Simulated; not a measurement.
# C₃H₉FSi: two torsions

A grid of calculations on C3H9FSi, SMILES CC(F)C[SiH3], to see where the energy is lowest and how it rises around there.

The runs use an electronic-structure code; RKS PBE-D4/def2-SVP.

## Step 1: Starting geometry

SMILES `CC(F)C[SiH3]`, 14 atoms, charge 0, spin multiplicity 1.

Atoms are counted from 1 here; the program's logs count them from 0.

Bond lengths: C1–C2 1.519 Å, C1–H6 1.109 Å, C1–H7 1.109 Å, C1–H8 1.108 Å, C2–F3 1.409 Å, C2–C4 1.527 Å, C2–H9 1.116 Å, C4–Si5 1.906 Å, C4–H10 1.112 Å, C4–H11 1.111 Å, Si5–H12 1.506 Å, Si5–H13 1.501 Å, Si5–H14 1.507 Å. Angles: C2–C1–H6 110.6°, C2–C1–H7 110.3°, C2–C1–H8 110.7°, H6–C1–H7 108.4°, H6–C1–H8 108.4°, H7–C1–H8 108.5°, C1–C2–F3 108.2°, C1–C2–C4 114.5°, C1–C2–H9 109.9°, F3–C2–C4 108.4°, F3–C2–H9 106.3°, C4–C2–H9 109.2°, C2–C4–Si5 113.1°, C2–C4–H10 110.2°, C2–C4–H11 109.7°, Si5–C4–H10 108.3°, Si5–C4–H11 108.8°, H10–C4–H11 106.6° and more.

Geometry (Å):

```xyz
14
charge 0, multiplicity 1
C    -1.75306    0.81988    0.79167
C    -0.37203    0.72051    0.16575
F     0.57571    1.13421    1.12217
C     0.00663   -0.67785   -0.31598
Si    1.86668   -0.86205   -0.68954
H    -2.53568    0.54448    0.05623
H    -1.83230    0.13383    1.65958
H    -1.95043    1.85243    1.14138
H    -0.28901    1.43609   -0.68618
H    -0.27232   -1.43573    0.44907
H    -0.56861   -0.92663   -1.23302
H     2.34195    0.30641   -1.51211
H     2.68680   -0.95140    0.56500
H     2.08266   -2.12328   -1.48521
```

This geometry comes from a loose relaxation at PBE in a small basis, which is not shown.

## Step 2: Geometry optimisation

Contents of input.yaml:

```yaml
crystal:
  periodic: [false, false, false]
  atoms:
    - { symbol: C, position_ang: [-1.753057, 0.819884, 0.791667] }
    - { symbol: C, position_ang: [-0.372034, 0.720511, 0.165752] }
    - { symbol: F, position_ang: [0.575715, 1.13421, 1.122173] }
    - { symbol: C, position_ang: [0.006631, -0.677847, -0.315984] }
    - { symbol: Si, position_ang: [1.866682, -0.862051, -0.689545] }
    - { symbol: H, position_ang: [-2.53568, 0.544485, 0.056226] }
    - { symbol: H, position_ang: [-1.832295, 0.13383, 1.659577] }
    - { symbol: H, position_ang: [-1.950426, 1.852426, 1.141379] }
    - { symbol: H, position_ang: [-0.289014, 1.436086, -0.686177] }
    - { symbol: H, position_ang: [-0.272323, -1.435728, 0.449073] }
    - { symbol: H, position_ang: [-0.56861, -0.926633, -1.233019] }
    - { symbol: H, position_ang: [2.341954, 0.306414, -1.512111] }
    - { symbol: H, position_ang: [2.686797, -0.951403, 0.564998] }
    - { symbol: H, position_ang: [2.082658, -2.123284, -1.485209] }
basis:
  gaussian: { orbitals: def2-SVP }
hamiltonian:
  xc: pbe
  dispersion: d4
output:
  forces: true
relax:
  f_tol: 0.003
  max_steps: 120
```

Command:

```console
$ dft run input.yaml --threads 1 --pin off --max-ram 2560MiB --backend cpu --events-out ev --progress --plain --runs-dir out
```

Output:

```text
Warning: RAYON_NUM_THREADS=1 ignored (pool sized by the plan → 1); use --threads N
The last accepted step is kept in <dir> (removed where the run ends without a failure and the disk answers)
Engine: dft, aarch64-unknown-linux-gnu
Functional definition: PBE
  parameter kappa = 0.804
  parameter beta = 0.06672455060314922
  exchange = pbe_x(kappa = kappa, mu = beta*pi^2/3)
  correlation = pbe_c(beta = beta)
1340 factors; their error is unknown
mean field evaluation 1: about -13824.4110 eV, gradient 6.2e1 eV
mean field evaluation 2: about -13811.8759 eV, gradient 8.8e1 eV
mean field evaluation 4: about -13833.9615 eV, gradient 6.7e0 eV
mean field evaluation 8: about -13833.9540 eV, gradient 3.0e-1 eV
mean field evaluation 16: about -13833.9542 eV, gradient 2.1e-5 eV
mean field -13833.95420686 eV, -508.3884401113 hartree, gradient 2.1e-5 eV, S^2 0.000000; 0 other end points of the search recorded, 0 dependent functions left out
the calculation of the forces begins
reference -13833.95424387 eV, -508.3884414712 hartree; 25, 25 occupied and 94, 94 virtual orbitals, 1340 factors
relax step   1: F+E_penalty+E_count = -13834.21849949 eV  Δ(F+E_penalty+E_count) = +0.000e0 eV  max|allowed force component| = 1.478e-2 eV/Å  Δτ_max = 0.0000 Å  (27 SCF iters, accepted)
these checks for a lower state are left out or cut short: starts, cluster_reference, orbital_swaps, neighbouring_geometries, increment
1340 factors; their error is unknown
mean field -13833.95420160 eV, -508.3884399178 hartree, gradient 2.6e-5 eV, S^2 0.000000; 0 other end points of the search recorded, 0 dependent functions left out
the calculation of the forces begins
reference -13833.95423860 eV, -508.3884412776 hartree; 25, 25 occupied and 94, 94 virtual orbitals, 1340 factors
relax step   2: F+E_penalty+E_count = -13834.21851887 eV  Δ(F+E_penalty+E_count) = -1.938e-5 eV  max|allowed force component| = 5.490e-3 eV/Å  Δτ_max = 0.0013 Å  (21 SCF iters, accepted)
these checks for a lower state are left out or cut short: starts, cluster_reference, orbital_swaps, neighbouring_geometries, increment
1340 factors; their error is unknown
mean field -13833.95419543 eV, -508.3884396912 hartree, gradient 1.6e-5 eV, S^2 0.000000; 0 other end points of the search recorded, 0 dependent functions left out
the calculation of the forces begins
reference -13833.95423244 eV, -508.3884410510 hartree; 25, 25 occupied and 94, 94 virtual orbitals, 1340 factors
relax step   3: F+E_penalty+E_count = -13834.21852394 eV  Δ(F+E_penalty+E_count) = -5.076e-6 eV  max|allowed force component| = 2.563e-3 eV/Å  Δτ_max = 0.0013 Å  (21 SCF iters, accepted)
1340 factors; their error is unknown
mean field evaluation 32: about -13824.4096 eV, gradient 6.2e1 eV
mean field -13833.95419543 eV, -508.3884396912 hartree, gradient 1.5e-5 eV, S^2 0.000000; 1 other end points of the search recorded, 0 dependent functions left out
the calculation of the forces begins
reference -13833.95423244 eV, -508.3884410510 hartree; 25, 25 occupied and 94, 94 virtual orbitals, 1340 factors
Total energy: -13834.21856095 eV, -508.3981549446 hartree
Atom 0 at    -1.752566     0.820252     0.791909 Å, force     0.000855    -0.000116    -0.000142 eV/Å
Atom 1 at    -0.372422     0.720195     0.164692 Å, force    -0.002311    -0.001081    -0.000721 eV/Å
Atom 2 at     0.576104     1.132871     1.120926 Å, force     0.002563     0.001634     0.002032 eV/Å
Atom 3 at     0.006068    -0.678421    -0.316671 Å, force    -0.002048     0.000140    -0.002080 eV/Å
Atom 4 at     1.866691    -0.861442    -0.689198 Å, force     0.000187    -0.000139     0.000399 eV/Å
Atom 5 at    -2.535591     0.543522     0.057845 Å, force    -0.000742    -0.000365    -0.000178 eV/Å
Atom 6 at    -1.830149     0.135028     1.660318 Å, force     0.000172    -0.000167     0.000902 eV/Å
Atom 7 at    -1.950198     1.852921     1.140985 Å, force     0.000113     0.000109    -0.000253 eV/Å
Atom 8 at    -0.289486     1.436036    -0.686628 Å, force     0.000449     0.000056    -0.000598 eV/Å
Atom 9 at    -0.272857    -1.436342     0.448205 Å, force    -0.000150     0.000043     0.000357 eV/Å
Atom 10 at    -0.569076    -0.926885    -1.233881 Å, force     0.000283    -0.000351     0.000155 eV/Å
Atom 11 at     2.342233     0.306945    -1.510955 Å, force     0.000330     0.000611    -0.000037 eV/Å
Atom 12 at     2.684764    -0.951576     0.566227 Å, force    -0.000054    -0.000220     0.000532 eV/Å
Atom 13 at     2.083484    -2.122202    -1.484975 Å, force     0.000355    -0.000156    -0.000368 eV/Å
Dipole moment:    -0.389345    -0.076463    -0.150870 e Å
```

Run time: 19 s. Hardware: 1 thread of Arm Neoverse V1, shared host; peak memory 0.15 GiB.

Energy and force along the way:

```tsv
step	energy from step 1 (eV)	largest force component (eV/Å)
1	0.0000	0.0148
2	0.0000	0.0055
3	0.0000	0.0026
```

Bonds that changed most:

```tsv
bond	before (Å)	after (Å)	change (Å)
Si5–H12	1.506	1.506	-0.000
Si5–H13	1.501	1.501	-0.000
C2–H9	1.116	1.115	-0.000
C1–H6	1.109	1.108	-0.000
C4–Si5	1.906	1.906	+0.000
C1–H7	1.109	1.109	-0.000
Si5–H14	1.507	1.507	-0.000
C1–C2	1.519	1.519	-0.000
```

## Step 3: Setting up the map

- dihedral C1–C2–C4–Si5: 10 values from −180 to 144 °, periodic
- dihedral C2–C4–Si5–H12: 11 values from −137 to 43 °

Nothing else is relaxed (all other coordinates rigid). Energies count from the relaxed molecule at the same level. Points are written as (first, second).

Below, 3 of the grid's runs; all are launched alike.

## Step 4: Point (−180°, −83°)

Contents of input.yaml:

```yaml
crystal:
  periodic: [false, false, false]
  atoms:
    - { symbol: C, position_ang: [-1.752566, 0.820252, 0.791909] }
    - { symbol: C, position_ang: [-0.372422, 0.720195, 0.164692] }
    - { symbol: F, position_ang: [0.576104, 1.132871, 1.120926] }
    - { symbol: C, position_ang: [0.006068, -0.678421, -0.316671] }
    - { symbol: Si, position_ang: [1.744419, -0.754709, -1.095456] }
    - { symbol: H, position_ang: [-2.535591, 0.543522, 0.057845] }
    - { symbol: H, position_ang: [-1.830149, 0.135028, 1.660318] }
    - { symbol: H, position_ang: [-1.950198, 1.852921, 1.140985] }
    - { symbol: H, position_ang: [-0.289486, 1.436036, -0.686628] }
    - { symbol: H, position_ang: [-0.028719, -1.398553, 0.53037] }
    - { symbol: H, position_ang: [-0.736828, -1.03095, -1.063416] }
    - { symbol: H, position_ang: [1.680107, -0.322073, -2.536026] }
    - { symbol: H, position_ang: [2.727618, 0.109468, -0.360622] }
    - { symbol: H, position_ang: [2.238729, -2.177083, -1.047652] }
basis:
  gaussian: { orbitals: def2-SVP }
hamiltonian:
  xc: pbe
  dispersion: d4
output:
  forces: true
```

Command:

```console
$ dft run input.yaml --threads 1 --pin off --max-ram 2560MiB --backend cpu --events-out ev --progress --plain --runs-dir out
```

Output:

```text
Warning: RAYON_NUM_THREADS=1 ignored (pool sized by the plan → 1); use --threads N
[... 6 set-up lines as earlier in the session ...]
1340 factors; their error is unknown
mean field evaluation 1: about -13824.3275 eV, gradient 6.2e1 eV
mean field evaluation 2: about -13811.5886 eV, gradient 8.9e1 eV
mean field evaluation 4: about -13833.8919 eV, gradient 6.8e0 eV
mean field evaluation 8: about -13833.8882 eV, gradient 3.0e-1 eV
mean field evaluation 16: about -13833.8884 eV, gradient 2.2e-5 eV
mean field -13833.88840645 eV, -508.3860219907 hartree, gradient 2.2e-5 eV, S^2 0.000000; 0 other end points of the search recorded, 0 dependent functions left out
the calculation of the forces begins
reference -13833.88844321 eV, -508.3860233417 hartree; 25, 25 occupied and 94, 94 virtual orbitals, 1340 factors
Total energy: -13834.15153663 eV, -508.3956918464 hartree
Atom 0 at    -1.752566     0.820252     0.791909 Å, force    -0.013984    -0.022107    -0.003978 eV/Å
Atom 1 at    -0.372422     0.720195     0.164692 Å, force     0.085493     0.053033     0.130912 eV/Å
Atom 2 at     0.576104     1.132871     1.120926 Å, force    -0.115953    -0.033975    -0.081733 eV/Å
Atom 3 at     0.006068    -0.678421    -0.316671 Å, force     0.084485     0.006999     0.007401 eV/Å
Atom 4 at     1.744419    -0.754709    -1.095456 Å, force     0.040216    -0.182057     0.012079 eV/Å
Atom 5 at    -2.535591     0.543522     0.057845 Å, force    -0.008340     0.005611     0.004440 eV/Å
Atom 6 at    -1.830149     0.135028     1.660318 Å, force     0.001392    -0.002402    -0.000259 eV/Å
Atom 7 at    -1.950198     1.852921     1.140985 Å, force     0.009356    -0.003118     0.003108 eV/Å
Atom 8 at    -0.289486     1.436036    -0.686628 Å, force    -0.059850     0.041758    -0.018628 eV/Å
Atom 9 at    -0.028719    -1.398553     0.530370 Å, force    -0.051633     0.083360     0.037966 eV/Å
Atom 10 at    -0.736828    -1.030950    -1.063416 Å, force     0.022336    -0.012175    -0.015032 eV/Å
Atom 11 at     1.680107    -0.322073    -2.536026 Å, force     0.018807     0.047970    -0.012742 eV/Å
Atom 12 at     2.727618     0.109468    -0.360622 Å, force    -0.013369     0.012285    -0.013122 eV/Å
Atom 13 at     2.238729    -2.177083    -1.047652 Å, force     0.001046     0.004817    -0.050414 eV/Å
Dipole moment:    -0.369003    -0.085012    -0.129262 e Å
```

Wall time 4.3 s (1 thread of Arm Neoverse V1, shared host); peak memory 0.14 GiB.

Energy on the map's scale: 541 cm⁻¹.

## Step 5: Grid point (−180°, −47°)

input.yaml: that of step 4 with these lines changed.

```diff
@@ -14,5 +14,5 @@
     - { symbol: H, position_ang: [-0.736828, -1.03095, -1.063416] }
-    - { symbol: H, position_ang: [1.680107, -0.322073, -2.536026] }
-    - { symbol: H, position_ang: [2.727618, 0.109468, -0.360622] }
-    - { symbol: H, position_ang: [2.238729, -2.177083, -1.047652] }
+    - { symbol: H, position_ang: [1.91942, 0.378951, -2.070517] }
+    - { symbol: H, position_ang: [2.827902, -0.689816, -0.058481] }
+    - { symbol: H, position_ang: [1.886666, -2.053482, -1.84561] }
 basis:
```

Command:

```console
$ dft run input.yaml --threads 1 --pin off --max-ram 2560MiB --backend cpu --events-out ev --progress --plain --runs-dir out
```

Output:

```text
Warning: RAYON_NUM_THREADS=1 ignored (pool sized by the plan → 1); use --threads N
[... 6 set-up lines as earlier in the session ...]
1340 factors; their error is unknown
mean field evaluation 1: about -13824.3771 eV, gradient 6.2e1 eV
mean field evaluation 2: about -13811.7231 eV, gradient 8.9e1 eV
mean field evaluation 4: about -13833.9384 eV, gradient 6.8e0 eV
mean field evaluation 8: about -13833.9343 eV, gradient 3.0e-1 eV
mean field evaluation 16: about -13833.9345 eV, gradient 2.2e-5 eV
mean field -13833.93452428 eV, -508.3877167895 hartree, gradient 2.2e-5 eV, S^2 0.000000; 0 other end points of the search recorded, 0 dependent functions left out
the calculation of the forces begins
reference -13833.93456124 eV, -508.3877181480 hartree; 25, 25 occupied and 94, 94 virtual orbitals, 1340 factors
Total energy: -13834.19782950 eV, -508.3973930780 hartree
Atom 0 at    -1.752566     0.820252     0.791909 Å, force    -0.007647    -0.030018     0.017591 eV/Å
Atom 1 at    -0.372422     0.720195     0.164692 Å, force     0.005906     0.019665     0.114516 eV/Å
Atom 2 at     0.576104     1.132871     1.120926 Å, force    -0.012036    -0.038039    -0.114206 eV/Å
Atom 3 at     0.006068    -0.678421    -0.316671 Å, force     0.100517     0.032703    -0.030113 eV/Å
Atom 4 at     1.744419    -0.754709    -1.095456 Å, force    -0.014435    -0.116267     0.024286 eV/Å
Atom 5 at    -2.535591     0.543522     0.057845 Å, force    -0.005702     0.007710     0.004457 eV/Å
Atom 6 at    -1.830149     0.135028     1.660318 Å, force    -0.006051    -0.000291     0.002189 eV/Å
Atom 7 at    -1.950198     1.852921     1.140985 Å, force     0.008909    -0.001627     0.001641 eV/Å
Atom 8 at    -0.289486     1.436036    -0.686628 Å, force    -0.047418     0.015346    -0.012051 eV/Å
Atom 9 at    -0.028719    -1.398553     0.530370 Å, force    -0.060576     0.041631     0.017152 eV/Å
Atom 10 at    -0.736828    -1.030950    -1.063416 Å, force     0.019473     0.022018    -0.032746 eV/Å
Atom 11 at     1.919420     0.378951    -2.070517 Å, force    -0.008728     0.024186     0.008386 eV/Å
Atom 12 at     2.827902    -0.689816    -0.058481 Å, force     0.010082     0.017781     0.004443 eV/Å
Atom 13 at     1.886666    -2.053482    -1.845610 Å, force     0.017706     0.005203    -0.005547 eV/Å
Dipole moment:    -0.371936    -0.093990    -0.127545 e Å
```

Wall time 4.5 s (1 thread of Arm Neoverse V1, shared host); peak memory 0.14 GiB.

On the map this point reads 167 cm⁻¹.

## Step 6: Grid point (144°, −119°)

Contents of input.yaml:

```yaml
crystal:
  periodic: [false, false, false]
  atoms:
    - { symbol: C, position_ang: [-1.752566, 0.820252, 0.791909] }
    - { symbol: C, position_ang: [-0.372422, 0.720195, 0.164692] }
    - { symbol: F, position_ang: [0.576104, 1.132871, 1.120926] }
    - { symbol: C, position_ang: [0.006068, -0.678421, -0.316671] }
    - { symbol: Si, position_ang: [1.042568, -0.662048, -1.916543] }
    - { symbol: H, position_ang: [-2.535591, 0.543522, 0.057845] }
    - { symbol: H, position_ang: [-1.830149, 0.135028, 1.660318] }
    - { symbol: H, position_ang: [-1.950198, 1.852921, 1.140985] }
    - { symbol: H, position_ang: [-0.289486, 1.436036, -0.686628] }
    - { symbol: H, position_ang: [0.585638, -1.211224, 0.46914] }
    - { symbol: H, position_ang: [-0.913979, -1.275569, -0.49196] }
    - { symbol: H, position_ang: [0.309342, -1.39264, -3.009782] }
    - { symbol: H, position_ang: [1.350315, 0.734761, -2.372261] }
    - { symbol: H, position_ang: [2.346146, -1.372763, -1.660924] }
basis:
  gaussian: { orbitals: def2-SVP }
hamiltonian:
  xc: pbe
  dispersion: d4
output:
  forces: true
```

Command:

```console
$ dft run input.yaml --threads 1 --pin off --max-ram 2560MiB --backend cpu --events-out ev --progress --plain --runs-dir out
```

Output:

```text
Warning: RAYON_NUM_THREADS=1 ignored (pool sized by the plan → 1); use --threads N
[... 6 set-up lines as earlier in the session ...]
1340 factors; their error is unknown
mean field evaluation 1: about -13824.1689 eV, gradient 6.2e1 eV
mean field evaluation 2: about -13811.5097 eV, gradient 8.9e1 eV
mean field evaluation 4: about -13833.7246 eV, gradient 6.8e0 eV
mean field evaluation 8: about -13833.7167 eV, gradient 3.0e-1 eV
mean field evaluation 16: about -13833.7169 eV, gradient 2.1e-5 eV
mean field -13833.71692218 eV, -508.3797200600 hartree, gradient 2.1e-5 eV, S^2 0.000000; 0 other end points of the search recorded, 0 dependent functions left out
the calculation of the forces begins
reference -13833.71695884 eV, -508.3797214074 hartree; 25, 25 occupied and 94, 94 virtual orbitals, 1340 factors
Total energy: -13833.97826738 eV, -508.3893243191 hartree
Atom 0 at    -1.752566     0.820252     0.791909 Å, force    -0.008693    -0.015670     0.029265 eV/Å
Atom 1 at    -0.372422     0.720195     0.164692 Å, force     0.071002     0.240181     0.386804 eV/Å
Atom 2 at     0.576104     1.132871     1.120926 Å, force    -0.055693     0.017130    -0.205431 eV/Å
Atom 3 at     0.006068    -0.678421    -0.316671 Å, force    -0.034122    -0.182521    -0.245602 eV/Å
Atom 4 at     1.042568    -0.662048    -1.916543 Å, force     0.228328    -0.437650     0.093824 eV/Å
Atom 5 at    -2.535591     0.543522     0.057845 Å, force    -0.011143     0.013373    -0.001486 eV/Å
Atom 6 at    -1.830149     0.135028     1.660318 Å, force    -0.002317    -0.010011     0.003237 eV/Å
Atom 7 at    -1.950198     1.852921     1.140985 Å, force     0.013629    -0.004293     0.004321 eV/Å
Atom 8 at    -0.289486     1.436036    -0.686628 Å, force    -0.103434     0.125273     0.099439 eV/Å
Atom 9 at     0.585638    -1.211224     0.469140 Å, force    -0.148553     0.149384     0.053932 eV/Å
Atom 10 at    -0.913979    -1.275569    -0.491960 Å, force     0.059170    -0.035116    -0.035604 eV/Å
Atom 11 at     0.309342    -1.392640    -3.009782 Å, force     0.027605     0.045277    -0.070204 eV/Å
Atom 12 at     1.350315     0.734761    -2.372261 Å, force    -0.056361     0.083399     0.006475 eV/Å
Atom 13 at     2.346146    -1.372763    -1.660924 Å, force     0.020581     0.011243    -0.118969 eV/Å
Dipole moment:    -0.320602    -0.108636    -0.089662 e Å
```

It took 4.3 s on 1 thread of Arm Neoverse V1, shared host; peak memory 0.14 GiB.

Energy on the map's scale: 1938 cm⁻¹.

## Step 7: The map

110 points were computed. Energies in cm⁻¹, from the relaxed molecule at the same level:

```
dihedral C2–C4–Si5–H12 (°) ↓, dihedral C1–C2–C4–Si5 (°) →  −180  −144  −108  −72   −36     0    36   72   108   144
                                                       43   487   977   846  352  2059  2960  1112  345  1428  1360
                                                       25   696  1713  1506  498  2966  4121  1695  530  1764  1617
                                                        7   732  1958  2313  743  3175  5081  2674  752  2005  1852
                                                      −11   553  1485  2534  884  2459  5041  3230  831  1957  1866
                                                      −29   290   755  1887  810  1568  4000  2737  706  1661  1659
                                                      −47   167   302  1003  549  1126  2829  1745  473  1370  1410
                                                      −65   289   432   594  307  1382  2461  1096  327  1327  1322
                                                      −83   541  1073   875  294  2175  3093  1185  400  1569  1476
                                                     −101   723  1711  1629  511  2904  4222  1899  625  1900  1759
                                                     −119   704  1753  2303  760  2847  4899  2761  808  2053  1938
                                                     −137   499  1200  2262  845  2083  4564  2993  802  1898  1868
```

On the same grid, largest force on an atom (eV/Å):

| dihedral C2–C4–Si5–H12 (°) ↓, dihedral C1–C2–C4–Si5 (°) → | −180 | −144 | −108 | −72 | −36 | 0 | 36 | 72 | 108 | 144 |
| --- | --- | --- | --- | --- | --- | --- | --- | --- | --- | --- |
| 43 | 0.22 | 0.41 | 0.54 | 0.46 | 0.46 | 0.72 | 0.45 | 0.35 | 0.50 | 0.47 |
| 25 | 0.22 | 0.52 | 0.55 | 0.46 | 0.57 | 0.70 | 0.45 | 0.37 | 0.51 | 0.42 |
| 7 | 0.20 | 0.57 | 0.63 | 0.39 | 0.66 | 0.82 | 0.45 | 0.38 | 0.57 | 0.44 |
| −11 | 0.12 | 0.43 | 0.70 | 0.34 | 0.61 | 0.83 | 0.57 | 0.38 | 0.60 | 0.47 |
| −29 | 0.12 | 0.30 | 0.54 | 0.33 | 0.49 | 0.68 | 0.54 | 0.36 | 0.59 | 0.49 |
| −47 | 0.12 | 0.24 | 0.38 | 0.34 | 0.44 | 0.62 | 0.49 | 0.36 | 0.53 | 0.49 |
| −65 | 0.16 | 0.23 | 0.38 | 0.35 | 0.46 | 0.63 | 0.44 | 0.38 | 0.49 | 0.46 |
| −83 | 0.19 | 0.34 | 0.40 | 0.31 | 0.57 | 0.63 | 0.45 | 0.40 | 0.49 | 0.43 |
| −101 | 0.22 | 0.49 | 0.44 | 0.23 | 0.67 | 0.74 | 0.54 | 0.40 | 0.53 | 0.44 |
| −119 | 0.27 | 0.48 | 0.60 | 0.18 | 0.64 | 0.81 | 0.65 | 0.40 | 0.58 | 0.50 |
| −137 | 0.35 | 0.35 | 0.60 | 0.20 | 0.46 | 0.74 | 0.65 | 0.38 | 0.60 | 0.52 |

## Step 8: Results

| quantity | value |
| --- | --- |
| lowest point | (−180°, −47°), 167 cm⁻¹ |
| highest computed point | (0°, 7°), 4914 cm⁻¹ above the lowest |
| largest force on an atom (eV/Å) | 0.12 at (−180°, −47°) to 0.83 at (0°, −11°); 0.12 at the lowest point |
| time for the whole task | 13 min on 1 thread, shared host |

In words: The lowest computed point is at (−180°, −47°), 167 cm⁻¹ from the relaxed molecule at the same level. The highest computed point, (0°, 7°), lies 4914 cm⁻¹ above the lowest. 
